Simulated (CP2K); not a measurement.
**Si2N2H7 (SMILES N[Si](N)[SiH3]): PM3**

What is the vertical ionisation energy of Si2N2H7 at PM3? 

Program for the calculation: CP2K 2026.2.

1 further run of the same task is left out (set aside as unsound or not needed).

## 1. The system as given

The species is Si2N2H7 (11 atoms), meant as a doublet with charge 0. As SMILES, `N[Si](N)[SiH3]`. Geometry: relaxed at GFN2-xTB. This is one conformer, not always the lowest.

Bond lengths: N1–Si2 1.737 Å, Si2–N3 1.738 Å, Si2–Si4 2.293 Å, N1–H5 1.006 Å, N1–H6 1.005 Å, N3–H7 1.007 Å, N3–H8 1.006 Å, Si4–H9 1.469 Å, Si4–H10 1.470 Å, Si4–H11 1.472 Å. Some angles: N1–Si2–N3 100.3°, N1–Si2–Si4 111.2°, N3–Si2–Si4 110.6°, Si2–N1–H5 121.2°, Si2–N1–H6 119.5°, Si2–N3–H7 120.9°, Si2–N3–H8 119.2°, Si2–Si4–H9 105.5°, Si2–Si4–H10 105.4°, Si2–Si4–H11 128.2°.

## 2. A single-point energy at PM3

molecule.inp reads:

```
&FORCE_EVAL
 METHOD Quickstep
 &DFT
  CHARGE 0
  MULTIPLICITY 2
  UKS T
  &QS
   METHOD PM3
   EPS_DEFAULT 1.0E-10
   &SE
    &COULOMB
     CUTOFF [angstrom] 50
     RC_RANGE [angstrom] 0
    &END COULOMB
    &EXCHANGE
     CUTOFF [angstrom] 50
     RC_RANGE [angstrom] 0
    &END EXCHANGE
   &END SE
  &END QS
  &POISSON
   PERIODIC NONE
   POISSON_SOLVER ANALYTIC
  &END POISSON
  &SCF
   SCF_GUESS ATOMIC
   EPS_SCF 1.0E-07
   MAX_SCF 80
   &DIAGONALIZATION
    ALGORITHM STANDARD
   &END DIAGONALIZATION
   &MIXING
    METHOD DIRECT_P_MIXING
    ALPHA 0.4
   &END MIXING
  &END SCF
  &PRINT
   &MOMENTS
    PERIODIC F
    REFERENCE COM
    MAX_MOMENT 1
   &END MOMENTS
   &MO ON
    ENERGIES T
    OCCUPATION_NUMBERS T
    NDIGITS 6
    &EACH
     QS_SCF 0
    &END EACH
    ADD_LAST NUMERIC
   &END MO
   &HIRSHFELD OFF
   &END HIRSHFELD
  &END PRINT
 &END DFT
 # atoms, cell and kinds
 &SUBSYS
  # box in angstrom
  &CELL
   ABC [angstrom] 13.5 14.3 14.7
   PERIODIC NONE
  &END CELL
  &COORD
   SCALED T
   N    0.43997556   0.61083147   0.57106871
   Si   0.47310000   0.49381119   0.56237619
   N    0.59096667   0.49715664   0.60985442
   Si   0.48048889   0.44709930   0.41330272
   H    0.46742370   0.65168462   0.62078844
   H    0.37072148   0.63061538   0.55486054
   H    0.60692074   0.54132308   0.66114354
   H    0.62927852   0.43727273   0.61683129
   H    0.37776593   0.44945455   0.38031293
   H    0.51042519   0.34831538   0.41601701
   H    0.53919556   0.48789650   0.33885646
  &END COORD
 &END SUBSYS
&END FORCE_EVAL

&GLOBAL
 PROJECT molecule
 RUN_TYPE ENERGY
 PRINT_LEVEL MEDIUM
&END GLOBAL
```

On the command line:

```console
OMP_NUM_THREADS=1 cp2k.psmp -i molecule.inp -o molecule.out
```

The program printed:

```text
CP2K| version string:                                       CP2K version 2026.2
[...]
 GLOBAL| Method name                                                        CP2K
[...]
 GLOBAL| Run type                                                         ENERGY
[...]
                             - Atoms:                                         11
[...]
                             - Spherical basis functions:                     23
[...]
 Number of electrons:                                                         13
[...]
     1 P_Mix/Diag. 0.40E+00    0.0     0.43617980       -15.7747311167 -1.58E+01
[...]
    29 DIIS/Diag.  0.12E-06    0.0     0.00000009       -21.2276166673 -2.27E-13
  *** SCF run converged in    29 steps ***
  Core-core repulsion energy [eV]:                           1297.72417426875018
  Core Hamiltonian energy [eV]:                              -865.71011027031818
  Two-electron integral energy [eV]:                        -2019.29377898254302
  Electronic energy [eV]:                                   -1875.35699976158980
  Total energy [eV]:                                         -577.63282549283963
  Atomic reference energy [eV]:                               577.33347721435393
  Heat of formation [kcal/mol]:                                -6.90313584134908
[...]
 SE_DIPOLE| Moment [Debye]         -0.34713354      -1.43182737      -2.93683732
 SE_DIPOLE| Derivative [a.u.]       0.00000000       0.00000000       0.00000000
 ENERGY| Total FORCE_EVAL ( QS ) energy [hartree]            -21.227616667267185
[...]
```

Wall time 0.26 s (1 thread of Arm Neoverse V2, shared host).

## 3. The singlet cation

qs.inp reads:

```
&GLOBAL
  PROJECT qs
  RUN_TYPE ENERGY
  PRINT_LEVEL MEDIUM
&END

&FORCE_EVAL
  METHOD QUICKSTEP
  &DFT
    CHARGE 1
    ! Quickstep
    &QS
      METHOD PM3
      EPS_DEFAULT 1.0E-10
      &SE
        &COULOMB
          CUTOFF [angstrom] 50
          RC_RANGE [angstrom] 0
        &END
        &EXCHANGE
          CUTOFF [angstrom] 50
          RC_RANGE [angstrom] 0
        &END
      &END
    &END
    &POISSON
      PERIODIC NONE
      POISSON_SOLVER ANALYTIC
    &END
    &SCF
      SCF_GUESS ATOMIC
      EPS_SCF 1.0E-07
      MAX_SCF 100
      ADDED_MOS 4
      &DIAGONALIZATION
        ALGORITHM STANDARD
      &END
      &MIXING
        METHOD DIRECT_P_MIXING
        ALPHA 0.4
      &END
    &END
    ! extra output
    &PRINT
      &MOMENTS
        PERIODIC F
        REFERENCE COM
        MAX_MOMENT 1
      &END
      &MO ON
        ENERGIES T
        OCCUPATION_NUMBERS T
        NDIGITS 6
        &EACH
          QS_SCF 0
        &END
        ADD_LAST NUMERIC
      &END
      &HIRSHFELD OFF
      &END
    &END
  &END
  ! structure
  &SUBSYS
    ! box in angstrom
    &CELL
      ABC 13.5 14.3 14.7
      PERIODIC NONE
    &END
    &COORD
      SCALED T
      N    0.43997556   0.61083147   0.57106871
      Si   0.47310000   0.49381119   0.56237619
      N    0.59096667   0.49715664   0.60985442
      Si   0.48048889   0.44709930   0.41330272
      H    0.46742370   0.65168462   0.62078844
      H    0.37072148   0.63061538   0.55486054
      H    0.60692074   0.54132308   0.66114354
      H    0.62927852   0.43727273   0.61683129
      H    0.37776593   0.44945455   0.38031293
      H    0.51042519   0.34831538   0.41601701
      H    0.53919556   0.48789650   0.33885646
    &END
  &END
&END
```

On the command line:

```console
OMP_NUM_THREADS=1 cp2k.psmp qs.inp > qs.out
```

The program printed:

```text
CP2K| version string:                                       CP2K version 2026.2
[...]
 GLOBAL| Method name                                                        CP2K
[...]
 GLOBAL| Run type                                                         ENERGY
[...]
                             - Atoms:                                         11
[...]
                             - Spherical basis functions:                     23
[...]
 Number of electrons:                                                         24
[...]
     1 P_Mix/Diag. 0.40E+00    0.0     0.81821834       -15.4238769482 -1.54E+01
[...]
    18 DIIS/Diag.  0.54E-07    0.0     0.00000010       -20.9723118950 -3.09E-13
  *** SCF run converged in    18 steps ***
  Core-core repulsion energy [eV]:                           1297.72417426875018
  Core Hamiltonian energy [eV]:                              -843.16773506094989
  Two-electron integral energy [eV]:                        -2050.48413708234239
  Electronic energy [eV]:                                   -1868.40980360212120
  Total energy [eV]:                                         -570.68562933337091
  Atomic reference energy [eV]:                               577.33347721435393
  Heat of formation [kcal/mol]:                               153.30302618476884
[...]
 SE_DIPOLE| Moment [Debye]          0.66210153      -0.51342453      -3.82650757
 SE_DIPOLE| Derivative [a.u.]       0.00000000       0.00000000       0.00000000
 ENERGY| Total FORCE_EVAL ( QS ) energy [hartree]            -20.972311894967085
[...]
```

Wall time 0.22 s (1 thread of Arm Neoverse V2, shared host).

## 4. What came out

Level: PM3.

| quantity | value |
| --- | --- |
| doublet Si2N2H7: total energy | -21.22762 Eh |
| doublet Si2N2H7: dipole moment | 3.29 D |
| doublet Si2N2H7: HOMO energy (highest over α and β) | -7.07 eV |
| doublet Si2N2H7: heat of formation | -6.9 kcal/mol |
| singlet cation: total energy | -20.97231 Eh |
| singlet cation: HOMO energy | -14.03 eV |
| singlet cation: LUMO energy | -6.82 eV |
| singlet cation: HOMO–LUMO gap | 7.21 eV |
| singlet cation: heat of formation | 153.3 kcal/mol |
| vertical ionisation energy (to the singlet cation) | 6.947 eV |

The vertical ionisation energy comes to 6.95 eV (670 kJ/mol). Only the singlet of the ionised species was computed; a triplet could lie lower.
